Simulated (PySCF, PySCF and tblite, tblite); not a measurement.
# C₃H₁₀Si: conformers and averaged spectra, part 4 of 4

PySCF and tblite. Atoms count from 0. Earlier steps stand in the parts before.

## 27. Shieldings, conformer 2: PBE0/pcSseg-1 in water

What the job is given:

```
{"job": {"xc": "PBE0", "basis": "pcSseg-1", "solvent": "water", "kind": "nmr", "pop": false}, "charge": 0, "multiplicity": 1}
C      2.177714    -0.006898     0.114557
C      0.781527     0.581889     0.297288
Si    -0.624827    -0.648870     0.028551
C     -2.305127     0.158843     0.277678
H      2.317450    -0.407366    -0.902183
H      2.362144    -0.835326     0.816955
H      2.965176     0.745003     0.281333
H      0.625102     1.427725    -0.395432
H      0.669686     1.003319     1.312024
H     -0.466858    -1.795256     0.982819
H     -0.533295    -1.209027    -1.359811
H     -3.119658    -0.563715     0.116459
H     -2.401964     0.556279     1.300003
H     -2.447748     0.992926    -0.426919
```

The program printed:

```text
coarse grid: 11088 points
cycle   1  E = -409.4726175020  dE = -7.157e-02  |g| = 4.071e-01  |ddm| = 3.027e+00
cycle   2  E = -409.4616934175  dE =  1.092e-02  |g| = 4.557e-01  |ddm| = 6.966e-01
cycle   3  E = -409.5163130077  dE = -5.462e-02  |g| = 1.813e-02  |ddm| = 3.736e-01
cycle   4  E = -409.5163755110  dE = -6.250e-05  |g| = 9.661e-03  |ddm| = 2.426e-02
cycle   5  E = -409.5163966505  dE = -2.114e-05  |g| = 2.954e-03  |ddm| = 9.623e-03
cycle   6  E = -409.5163988335  dE = -2.183e-06  |g| = 2.166e-04  |ddm| = 2.630e-03
final grid: 99272 points
cycle   7  E = -409.5396439376  dE = -1.728e-05  |g| = 6.767e-03  |ddm| = 1.734e-02
cycle   8  E = -409.5396398830  dE =  4.055e-06  |g| = 7.878e-03  |ddm| = 1.145e-02
cycle   9  E = -409.5396558518  dE = -1.597e-05  |g| = 2.242e-04  |ddm| = 5.975e-03
cycle  10  E = -409.5396558579  dE = -6.068e-09  |g| = 1.060e-04  |ddm| = 2.396e-04
cycle  11  E = -409.5396558605  dE = -2.646e-09  |g| = 2.537e-05  |ddm| = 9.457e-05
cycle  12  E = -409.5396558607  dE = -1.419e-10  |g| = 4.266e-06  |ddm| = 2.669e-05
converged SCF energy = -409.5396558607

GIAO shielding tensors (ppm)
atom      isotropic    diamagn.    paramagn.     s11        s22        s33       span
  0 C      174.114     245.432     -71.318    167.274    167.365    187.704     20.431
  1 C      178.170     253.729     -75.559    170.284    174.307    189.918     19.634
  2 Si     381.787     881.170    -499.382    340.056    370.379    434.928     94.872
  3 C      191.889     253.880     -61.991    189.583    189.750    196.334      6.751
  4 H       30.330      29.383       0.947     25.865     28.576     36.550     10.685
  5 H       30.331      29.144       1.187     25.864     28.580     36.548     10.684
  6 H       29.896      27.793       2.104     24.788     27.359     37.542     12.755
  7 H       30.565      32.329      -1.764     25.529     29.725     36.440     10.911
  8 H       30.566      31.976      -1.410     25.526     29.732     36.439     10.913
  9 H       27.422      30.249      -2.826     24.124     26.301     31.842      7.718
 10 H       27.422      30.335      -2.913     24.123     26.297     31.845      7.722
 11 H       31.014      28.622       2.392     26.391     27.716     38.935     12.545
 12 H       31.026      30.242       0.784     26.510     28.731     37.837     11.328
 13 H       31.028      30.615       0.413     26.509     28.741     37.834     11.325
```

It took 5.2 s on 1 thread of AMD EPYC 9R45, shared host; peak memory 0.67 GiB.

In short: HOMO -8.16 eV, LUMO 1.32 eV; dipole 1.06 D.

## 28. Single-point energy, conformer 2: PBE0/def2-TZVP in water

Changed since step 27:

```diff
@@ -1,2 +1,2 @@
-{"job": {"xc": "PBE0", "basis": "pcSseg-1", "solvent": "water", "kind": "nmr", "pop": false}, "charge": 0, "multiplicity": 1}
+{"job": {"xc": "PBE0", "basis": "def2-TZVP", "solvent": "water", "kind": "sp"}, "charge": 0, "multiplicity": 1}
 C      2.177714    -0.006898     0.114557
```

The program printed:

```text
coarse grid: 11088 points
cycle   1  E = -409.5815635643  dE = -8.452e-02  |g| = 4.293e-01  |ddm| = 2.422e+00
cycle   2  E = -409.5686234025  dE =  1.294e-02  |g| = 4.807e-01  |ddm| = 6.212e-01
cycle   3  E = -409.6283007261  dE = -5.968e-02  |g| = 2.199e-02  |ddm| = 3.368e-01
cycle   4  E = -409.6283881616  dE = -8.744e-05  |g| = 1.163e-02  |ddm| = 2.250e-02
cycle   5  E = -409.6284185191  dE = -3.036e-05  |g| = 3.547e-03  |ddm| = 9.141e-03
cycle   6  E = -409.6284215583  dE = -3.039e-06  |g| = 2.810e-04  |ddm| = 2.499e-03
final grid: 99272 points
cycle   7  E = -409.6197951296  dE = -4.063e-05  |g| = 7.051e-03  |ddm| = 4.094e-02
cycle   8  E = -409.6197908737  dE =  4.256e-06  |g| = 8.129e-03  |ddm| = 9.735e-03
cycle   9  E = -409.6198073290  dE = -1.646e-05  |g| = 2.232e-04  |ddm| = 5.155e-03
cycle  10  E = -409.6198073367  dE = -7.701e-09  |g| = 1.469e-04  |ddm| = 2.780e-04
cycle  11  E = -409.6198073418  dE = -5.169e-09  |g| = 2.862e-05  |ddm| = 1.078e-04
cycle  12  E = -409.6198073420  dE = -2.035e-10  |g| = 4.326e-06  |ddm| = 2.586e-05
converged SCF energy = -409.6198073420
```

Wall time 4.3 s (1 thread of AMD EPYC 9R45, shared host); peak memory 0.82 GiB.

This run: HOMO -8.08 eV, LUMO 1.02 eV; dipole 1.19 D.

## 29. Boltzmann average: properties at PBE0/pcSseg-1 in water

What the job is given:

```
{"job": {"study": "conf", "smiles": "CC[SiH2]C", "search": {"seed": 438, "n_embed": 90, "ff_keep": 14, "window": 4.0, "nmax": 5, "temps": [200, 250, 298.15, 350, 400], "t_ref": 298.15, "order": 0.001, "geom": true}, "level": {"nmr": {"xc": "PBE0", "basis": "pcSseg-1", "solvent": "water"}, "sp": {"xc": "PBE0", "basis": "def2-TZVP", "solvent": "water"}}, "kind": "conf"}, "charge": 0, "multiplicity": 1}
C     -1.682569     0.402579     0.684797
C     -0.929093    -0.813025     0.151685
Si     0.646118    -0.401261    -0.805630
C      1.875979     0.545609     0.258333
H     -2.598832     0.112724     1.223224
H     -1.983058     1.081504    -0.129670
H     -1.067405     0.989286     1.385802
H     -1.578821    -1.408350    -0.513395
H     -0.652493    -1.490048     0.979716
H      0.292888     0.421840    -2.009286
H      1.274757    -1.670923    -1.294676
H      2.160073    -0.042474     1.144980
H      2.793193     0.772732    -0.305989
H      1.448586     1.499334     0.604410
```

The program printed:

```text
conformer  sym    E(xTB)   E(DFT)   G(298.15 K)  weight  dipole/D
    1     C1      0.145    0.002    0.000   0.6674    1.112
    2     Cs      0.000    0.000    0.413   0.3326    1.187

mean shielding (ppm) by class
class atoms           200 K      250 K   298.15 K      350 K      400 K
  0 C  0            174.619    174.619    174.619    174.619    174.619
  1 C  1            178.877    178.877    178.877    178.877    178.877
  2 Si 2            384.053    384.052    384.052    384.052    384.053
  3 C  3            193.286    193.286    193.286    193.286    193.286
  4 H  4,5,6         30.189     30.189     30.189     30.189     30.189
  5 H  7,8           30.571     30.571     30.571     30.571     30.571
  6 H  9,10          27.371     27.371     27.371     27.371     27.371
  7 H  11,12,13      31.028     31.028     31.028     31.028     31.028
```

Wall time 19 s (1 thread of AMD EPYC 9R45, shared host). This counts the runs that the step sums up.

Against the first level, at 298 K (shifts, ppm; largest changes first):

```
        atoms  PBE0/pcSseg-1  PBE0/pcSseg-1 in water  change
          Si2          -33.4                   -32.3    +1.1
           C1            6.1                     6.6    +0.5
           C0           10.5                    10.9    +0.4
           C3           -8.0                    -7.8    +0.2
      H9, H10           4.04                    3.87   -0.17
       H7, H8           0.58                    0.67   +0.08
H11, H12, H13           0.15                    0.21   +0.06
   H4, H5, H6           1.05                    1.05   -0.00
```

Weights: from PBE0/def2-TZVP energies 1: 67 %, 2: 33 %; from PBE0/def2-TZVP in water energies 1: 67 %, 2: 33 % (with a dispersion term where the level has one and the same thermal terms, so they don't follow from the SCF energies alone). Times: 20 s and 19 s.

## 30. Summary of results

What follows sums up all 4 parts.

```
                            quantity                                                value
                          conformers  2; the first in weight is no. 1 (C1), 67 % at 298 K
             root-mean-square dipole                                               0.82 D
 averaged 13C shifts (PBE0/pcSseg-1)                                  10.5, 6.1, -8.0 ppm
  averaged 1H shifts (PBE0/pcSseg-1)                           4.04, 1.05, 0.58, 0.15 ppm
averaged 29Si shifts (PBE0/pcSseg-1)                                            -33.4 ppm
```

What this shows: At 298 K conformer 1 holds 67 % of the ensemble (66 % at 200 K, 67 % at 400 K). Among conformers over 5 %, C3 differs by 2.2 ppm, while the average moves by 0.0 ppm from 200 to 400 K. Going from PBE0/pcSseg-1 to PBE0/pcSseg-1 in cyclohexane moves Si2 most, by 0.4 ppm; the energies behind both averages, dispersion terms included where typed, rank the same conformer first. Between PBE0/pcSseg-1 and PBE0/pcSseg-1 in chloroform, Si2 changes most, by 0.8 ppm; the energies behind both averages, dispersion terms included where typed, rank the same conformer first. Between PBE0/pcSseg-1 and PBE0/pcSseg-1 in acetone, Si2 changes most, by 1.0 ppm; the energies behind both averages, dispersion terms included where typed, rank the same conformer first. Going from PBE0/pcSseg-1 to PBE0/pcSseg-1 in water moves Si2 most, by 1.1 ppm; the energies behind both averages, dispersion terms included where typed, rank the same conformer first.
